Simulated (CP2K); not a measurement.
# Si2H4F2 (SMILES F[SiH](F)[SiH3]) at PM3, part 2 of 2

CP2K 2026.2. Earlier steps stand in the parts before.

**3. The doublet anion**

molecule.xyz reads:

```xyz
8

F      0.971900    -1.046400     1.729500
Si     1.061800    -0.320500     0.314000
F      1.618700    -1.392500    -0.725000
Si    -1.075200     0.372800    -0.346900
H      2.081000     0.748800     0.431800
H     -1.595200     1.352300     0.642900
H     -0.983200     1.025300    -1.679300
H     -1.987700    -0.796800    -0.422700
```

molecule.inp reads:

```
&GLOBAL
  PROJECT_NAME molecule
  RUN_TYPE ENERGY
  PRINT_LEVEL MEDIUM
&END GLOBAL

&FORCE_EVAL
  METHOD Quickstep
  &DFT
    CHARGE -1
    MULTIPLICITY 2
    UNRESTRICTED_KOHN_SHAM T
    # Quickstep
    &QS
      METHOD PM3
      EPS_DEFAULT 1.0E-10
      &SE
        &COULOMB
          CUTOFF [angstrom] 50
          RC_RANGE [angstrom] 0
        &END COULOMB
        &EXCHANGE
          CUTOFF [angstrom] 50
          RC_RANGE [angstrom] 0
        &END EXCHANGE
      &END SE
    &END QS
    &POISSON
      PERIODIC NONE
      POISSON_SOLVER ANALYTIC
    &END POISSON
    # SCF settings
    &SCF
      SCF_GUESS ATOMIC
      EPS_SCF 1.0E-06
      MAX_SCF 100
      ADDED_MOS 8
      &DIAGONALIZATION
        ALGORITHM STANDARD
      &END DIAGONALIZATION
      &MIXING
        METHOD DIRECT_P_MIXING
        ALPHA 0.4
      &END MIXING
    &END SCF
    # extra output
    &PRINT
      &MOMENTS
        PERIODIC F
        REFERENCE COM
        MAX_MOMENT 1
      &END MOMENTS
      &MO ON
        ENERGIES T
        OCCUPATION_NUMBERS T
        NDIGITS 6
        &EACH
          QS_SCF 0
        &END EACH
        ADD_LAST NUMERIC
      &END MO
      &HIRSHFELD OFF
      &END HIRSHFELD
    &END PRINT
  &END DFT
  &SUBSYS
    # vacuum box
    &CELL
      ABC 20.1 18.7 19.4
      PERIODIC NONE
    &END CELL
    &TOPOLOGY
      COORD_FILE_NAME molecule.xyz
      COORD_FILE_FORMAT XYZ
      &CENTER_COORDINATES
      &END CENTER_COORDINATES
    &END TOPOLOGY
  &END SUBSYS
&END FORCE_EVAL
```

The run is started by

```
$ OMP_NUM_THREADS=1 cp2k.psmp -i molecule.inp -o molecule.out
```

Output:

```text
CP2K| version string:                                       CP2K version 2026.2
 CP2K| Input file name                                              molecule.inp

 GLOBAL| Basis set file name                                           BASIS_SET
 GLOBAL| Potential file name                                           POTENTIAL
 GLOBAL| Coordinate file name                                       molecule.xyz
 GLOBAL| Method name                                                        CP2K
 GLOBAL| Project name                                                   molecule
 GLOBAL| Run type                                                         ENERGY
 GLOBAL| FFT library                                                       FFTW3
 GLOBAL| Diagonalization library                                       ScaLAPACK
 GLOBAL| Global print level                                               MEDIUM
 GLOBAL| Total number of message passing processes                             1
 GLOBAL| Number of threads for this process                                    1
 GLOBAL| CPU model name                                                  UNKNOWN

 CELL| Volume [angstrom^3]:                                          7291.878000
 CELL| Vector a [angstrom]:      20.100     0.000     0.000   |a| =    20.100000
 CELL| Vector b [angstrom]:       0.000    18.700     0.000   |b| =    18.700000
 CELL| Vector c [angstrom]:       0.000     0.000    19.400   |c| =    19.400000
 CELL| Angle (b,c), alpha [degree]:                                    90.000000
 CELL| Angle (a,c), beta  [degree]:                                    90.000000
 CELL| Angle (a,b), gamma [degree]:                                    90.000000
 CELL| Numerically orthorhombic:                                             YES
 CELL| Periodicity                                                          NONE

 GENERATE|  Preliminary Number of Bonds generated:                             0
 GENERATE|  Achieved consistency in connectivity generation.

                                   2008 - 2015

 SEMIEMPIRICAL|                             Coulomb Integral cutoff/taper values
 SEMIEMPIRICAL| Cutoff [a.u.]                                             94.486
 SEMIEMPIRICAL| Taper  [a.u.]                                             94.486
 SEMIEMPIRICAL| Range  [a.u.]                                              0.000

 SEMIEMPIRICAL|                            Exchange Integral cutoff/taper values
 SEMIEMPIRICAL| Cutoff [a.u.]                                             94.486
 SEMIEMPIRICAL| Taper  [a.u.]                                             94.486
 SEMIEMPIRICAL| Range  [a.u.]                                              0.000

 *** WARNING in qs_environment.F:2191 :: More ADDED_MOs requested for beta ***
 *** spin than available.                                                  ***

 *** WARNING in qs_environment.F:2210 :: More added MOs requested than     ***
 *** available. The full set of unoccupied MOs will be used. Use           ***
 *** 'ADDED_MOS -1' to always use all available MOs and to get rid of this ***
 *** warning.                                                              ***

 ATOMIC KIND INFORMATION

  1. Atomic kind: F                                     Number of atoms:       2

     Orbital Basis Set                                           Fluorine_STO-6G

       Number of orbital shell sets:                                           2
       Number of orbital shells:                                               2
       Number of primitive Cartesian functions:                               12
       Number of Cartesian basis functions:                                    4
       Number of spherical basis functions:                                    4
       Norm type:                                                              2

     AE Potential information for                                       Fluorine
       Gaussian exponent of the core charge distribution:               3.858025
       Electronic configuration (s p d ...):                       2   5   0   0

  2. Atomic kind: Si                                    Number of atoms:       2

     Orbital Basis Set                                            Silicon_STO-6G

       Number of orbital shell sets:                                           2
       Number of orbital shells:                                               2
       Number of primitive Cartesian functions:                               12
       Number of Cartesian basis functions:                                    4
       Number of spherical basis functions:                                    4
       Norm type:                                                              2

     AE Potential information for                                        Silicon
       Gaussian exponent of the core charge distribution:               1.623245
       Electronic configuration (s p d ...):                       2   2   0   0

  3. Atomic kind: H                                     Number of atoms:       4

     Orbital Basis Set                                           Hydrogen_STO-6G

       Number of orbital shell sets:                                           1
       Number of orbital shells:                                               1
       Number of primitive Cartesian functions:                                6
       Number of Cartesian basis functions:                                    1
       Number of spherical basis functions:                                    1
       Norm type:                                                              2

     AE Potential information for                                       Hydrogen
       Gaussian exponent of the core charge distribution:              12.500000
       Electronic configuration (s p d ...):                       1   0   0   0

 MOLECULE KIND INFORMATION

 All atoms are their own molecule, skipping detailed information

 TOTAL NUMBERS AND MAXIMUM NUMBERS

  Total number of            - Atomic kinds:                                   3
                             - Atoms:                                          8
                             - Shell sets:                                    12
                             - Shells:                                        12
                             - Primitive Cartesian functions:                 72
                             - Cartesian basis functions:                     20
                             - Spherical basis functions:                     20

  Maximum angular momentum of the orbital basis functions:                     1

 MODULE QUICKSTEP: ATOMIC COORDINATES IN ANGSTROM

   Atom Kind Element         X             Y             Z       Z(eff)     Mass
      1    1 F     9     10.975250      8.323700     11.404400   7.0000  18.9984
      2    2 Si   14     11.065150      9.049600      9.988900   4.0000  28.0855
      3    1 F     9     11.622050      7.977600      8.949900   7.0000  18.9984
      4    2 Si   14      8.928150      9.742900      9.328000   4.0000  28.0855
      5    3 H     1     12.084350     10.118900     10.106700   1.0000   1.0079
      6    3 H     1      8.408150     10.722400     10.317800   1.0000   1.0079
      7    3 H     1      9.020150     10.395400      7.995600   1.0000   1.0079
      8    3 H     1      8.015650      8.573300      9.252200   1.0000   1.0079

 SCF PARAMETERS         Density guess:                                    ATOMIC
                        --------------------------------------------------------
                        max_scf:                                             100
                        max_scf_history:                                       0
                        max_diis:                                              4
                        --------------------------------------------------------
                        eps_scf:                                        1.00E-06
                        eps_scf_history:                                0.00E+00
                        eps_diis:                                       1.00E-01
                        eps_eigval:                                     1.00E-05
                        --------------------------------------------------------
                        level_shift [a.u.]:                             0.000000
                        added MOs                                         6    7
                        --------------------------------------------------------
                        Mixing method:                           DIRECT_P_MIXING
                        --------------------------------------------------------
                        No outer SCF

 PW_GRID| Information for grid number                                          1
 PW_GRID| Cutoff [a.u.]                                                      1.0
 PW_GRID| spherical cutoff:                                                   NO
 PW_GRID|   Bounds   1             -9       8                Points:          18
 PW_GRID|   Bounds   2             -7       7                Points:          15
 PW_GRID|   Bounds   3             -9       8                Points:          18
 PW_GRID| Volume element (a.u.^3)   10.13         Volume (a.u.^3)     49208.0325
 PW_GRID| Grid span                                                    FULLSPACE

 POISSON| Solver                                                        ANALYTIC
 POISSON| Periodicity                                                       NONE

 Extrapolation method: initial_guess

 Spin 1

 Number of electrons:                                                         14
 Number of occupied orbitals:                                                 14
 Number of molecular orbitals:                                                20

 Spin 2

 Number of electrons:                                                         13
 Number of occupied orbitals:                                                 13
 Number of molecular orbitals:                                                20

 Number of orbital functions:                                                 20
 Number of independent orbital functions:                                     20

 SCF WAVEFUNCTION OPTIMIZATION

  Step     Update method      Time    Convergence         Total energy    Change
  ------------------------------------------------------------------------------
     1 P_Mix/Diag. 0.40E+00    0.0     0.39818619       -36.9428410683 -3.69E+01
     2 P_Mix/Diag. 0.40E+00    0.0     0.24270574       -37.9790929527 -1.04E+00
     3 P_Mix/Diag. 0.40E+00    0.0     0.14691733       -38.7396924611 -7.61E-01
     4 P_Mix/Diag. 0.40E+00    0.0     0.08858586       -39.2516366429 -5.12E-01
     5 DIIS/Diag.  0.69E-02    0.0     0.08840798       -39.5811801189 -3.30E-01
     6 DIIS/Diag.  0.29E-02    0.0     0.01693414       -40.1175630096 -5.36E-01
     7 DIIS/Diag.  0.45E-02    0.0     0.00813077       -40.1168864552  6.77E-04
     8 DIIS/Diag.  0.41E-02    0.0     0.04574159       -40.1170083306 -1.22E-04
     9 DIIS/Diag.  0.15E-02    0.0     0.00270062       -40.1180675614 -1.06E-03
    10 DIIS/Diag.  0.68E-03    0.0     0.00196042       -40.1181174201 -4.99E-05
    11 DIIS/Diag.  0.52E-03    0.0     0.00615615       -40.1181334157 -1.60E-05
    12 DIIS/Diag.  0.16E-03    0.0     0.00181780       -40.1181573856 -2.40E-05
    13 DIIS/Diag.  0.68E-04    0.0     0.00057051       -40.1181594031 -2.02E-06
    14 DIIS/Diag.  0.27E-04    0.0     0.00026596       -40.1181597536 -3.51E-07
    15 DIIS/Diag.  0.11E-04    0.0     0.00006147       -40.1181597928 -3.92E-08
    16 DIIS/Diag.  0.74E-05    0.0     0.00003847       -40.1181597978 -4.91E-09
    17 DIIS/Diag.  0.47E-05    0.0     0.00003940       -40.1181597991 -1.39E-09
    18 DIIS/Diag.  0.20E-05    0.0     0.00002088       -40.1181597998 -6.82E-10
    19 DIIS/Diag.  0.11E-05    0.0     0.00001057       -40.1181598001 -2.59E-10
    20 DIIS/Diag.  0.67E-06    0.0     0.00000430       -40.1181598002 -1.17E-10
    21 DIIS/Diag.  0.39E-06    0.0     0.00000439       -40.1181598002 -2.58E-11
    22 DIIS/Diag.  0.23E-06    0.0     0.00000206       -40.1181598002 -1.29E-11
    23 DIIS/Diag.  0.20E-06    0.0     0.00000133       -40.1181598002  7.11E-15
    24 DIIS/Diag.  0.13E-06    0.0     0.00000029       -40.1181598002 -1.54E-12

  *** SCF run converged in    24 steps ***

  Core-core repulsion energy [eV]:                           1243.81661258303188
  Core Hamiltonian energy [eV]:                             -1864.90981799253109
  Two-electron integral energy [eV]:                         -941.15488106734131
  Electronic energy [eV]:                                   -2335.48725852620146

  Total energy [eV]:                                        -1091.67064594316980

  Atomic reference energy [eV]:                              1082.98024102087038
  Heat of formation [kcal/mol]:                              -200.40551426734416

 MO| ALPHA EIGENVALUES AND OCCUPATION NUMBERS
 MO|
 MO|  Index      Eigenvalue [a.u.]        Eigenvalue [eV]             Occupation
 MO|      1              -0.641128             -17.445985               1.000000
 MO|      2              -0.601912             -16.378860               1.000000
 MO|      3              -0.472040             -12.844854               1.000000
 MO|      4              -0.465948             -12.679089               1.000000
 MO|      5              -0.435244             -11.843580               1.000000
 MO|      6              -0.427128             -11.622748               1.000000
[... 12 lines of this table left out ...]
 MO|     19               0.239480               6.516576               0.000000
 MO|     20               0.244167               6.644133               0.000000
 MO| Sum:                                                              14.000000
 MO| E(Fermi):           -0.057751 a.u.         -1.571483 eV
 MO| Band gap:            0.253977 a.u.          6.911077 eV

 MO| BETA EIGENVALUES AND OCCUPATION NUMBERS
 MO|
 MO|  Index      Eigenvalue [a.u.]        Eigenvalue [eV]             Occupation
 MO|      1              -0.641628             -17.459581               1.000000
 MO|      2              -0.599089             -16.302029               1.000000
 MO|      3              -0.469880             -12.786098               1.000000
 MO|      4              -0.462084             -12.573941               1.000000
 MO|      5              -0.434798             -11.831443               1.000000
 MO|      6              -0.426025             -11.592719               1.000000
[... 12 lines of this table left out ...]
 MO|     19               0.254723               6.931376               0.000000
 MO|     20               0.262853               7.152582               0.000000
 MO| Sum:                                                              13.000000
 MO| E(Fermi):           -0.147369 a.u.         -4.010110 eV
 MO| Band gap:            0.307767 a.u.          8.374761 eV

 POPULATION ANALYSIS

 # Atom  Element  Kind  Atomic population (alpha,beta)   Net charge  Spin moment
      1     F        1           3.650132     3.644518    -0.294649     0.005614
      3     F        1           3.650140     3.644529    -0.294669     0.005611
      2     Si       2           2.102725     1.652073     0.245201     0.450652
      4     Si       2           2.388076     1.842759    -0.230835     0.545317
      5     H        3           0.597192     0.552321    -0.149513     0.044872
      6     H        3           0.535871     0.555045    -0.090916    -0.019175
      7     H        3           0.535873     0.555046    -0.090919    -0.019173
      8     H        3           0.539992     0.553709    -0.093701    -0.013718
 # Total charge and spin        14.000000    13.000000    -1.000000

 SE_DIPOLE| Dipole type                                             non-periodic
 SE_DIPOLE| Moment [a.u.]          -0.58617146       0.35354163      -0.20440969
 SE_DIPOLE| Moment [Debye]         -1.48989910       0.89861311      -0.51955756
 SE_DIPOLE| Derivative [a.u.]       0.00000000       0.00000000       0.00000000

 ENERGY| Total FORCE_EVAL ( QS ) energy [hartree]            -40.118159800246367

 MEMORY| Estimated peak process memory [MiB]                                 138

 -------------------------------------------------------------------------------
 ----                             MULTIGRID INFO                            ----
 -------------------------------------------------------------------------------
 total grid count     :           930              cutoff [a.u.]            1.00

 -------------------------------------------------------------------------------
 -                                                                             -
 -                                T I M I N G                                  -
 -                                                                             -
 -------------------------------------------------------------------------------
 SUBROUTINE                       CALLS  ASD         SELF TIME        TOTAL TIME
                                MAXIMUM       AVERAGE  MAXIMUM  AVERAGE  MAXIMUM
 CP2K                                 1  1.0    0.003    0.003    0.072    0.072
 qs_energies                          1  2.0    0.000    0.000    0.064    0.064
 scf_env_do_scf                       1  3.0    0.000    0.000    0.062    0.062
 scf_env_do_scf_inner_loop           24  4.0    0.002    0.002    0.062    0.062
 qs_scf_new_mos                      24  5.0    0.000    0.000    0.045    0.045
 calculate_dm_sparse                 48  6.0    0.000    0.000    0.029    0.029
 cp_dbcsr_plus_fm_fm_t               48  7.0    0.000    0.000    0.029    0.029
 dbcsr_multiply_generic              48  8.0    0.001    0.001    0.022    0.022
 qs_ks_update_qs_env                 24  5.0    0.000    0.000    0.012    0.012
 rebuild_ks_matrix                   24  6.0    0.000    0.000    0.011    0.011
 build_se_fock_matrix                24  7.0    0.000    0.000    0.011    0.011
 make_m2s                            96  9.0    0.001    0.001    0.011    0.011
 build_fock_matrix_coulomb           24  8.0    0.002    0.002    0.009    0.009
 dbcsr_finalize                     835 10.3    0.002    0.002    0.007    0.007
 dbcsr_complete_redistribute        144  8.3    0.003    0.003    0.006    0.006
 -------------------------------------------------------------------------------

 -------------------------------------------------------------------------------
```

Wall time 0.32 s (1 thread of Arm Neoverse V1, shared host).

**4. Results**

What follows sums up all 2 parts.

Level: PM3.

```
                                         quantity            value
                    singlet Si2H4F2: total energy     -40.06226 Eh
                   singlet Si2H4F2: dipole moment           1.32 D
                     singlet Si2H4F2: HOMO energy         -9.59 eV
                     singlet Si2H4F2: LUMO energy         -1.47 eV
                   singlet Si2H4F2: HOMO–LUMO gap          8.12 eV
               singlet Si2H4F2: heat of formation  -165.3 kcal/mol
                      doublet anion: total energy     -40.11816 Eh
doublet anion: HOMO energy (highest over α and β)         -1.57 eV
 doublet anion: LUMO energy (lowest over α and β)          4.36 eV
                 doublet anion: heat of formation  -200.4 kcal/mol
vertical electron affinity (to the doublet anion)         1.521 eV
```

In words: At fixed nuclei the extra electron is bound by 1.52 eV (35 kcal/mol). A minimal valence basis can't be trusted even for the sign of an electron affinity.
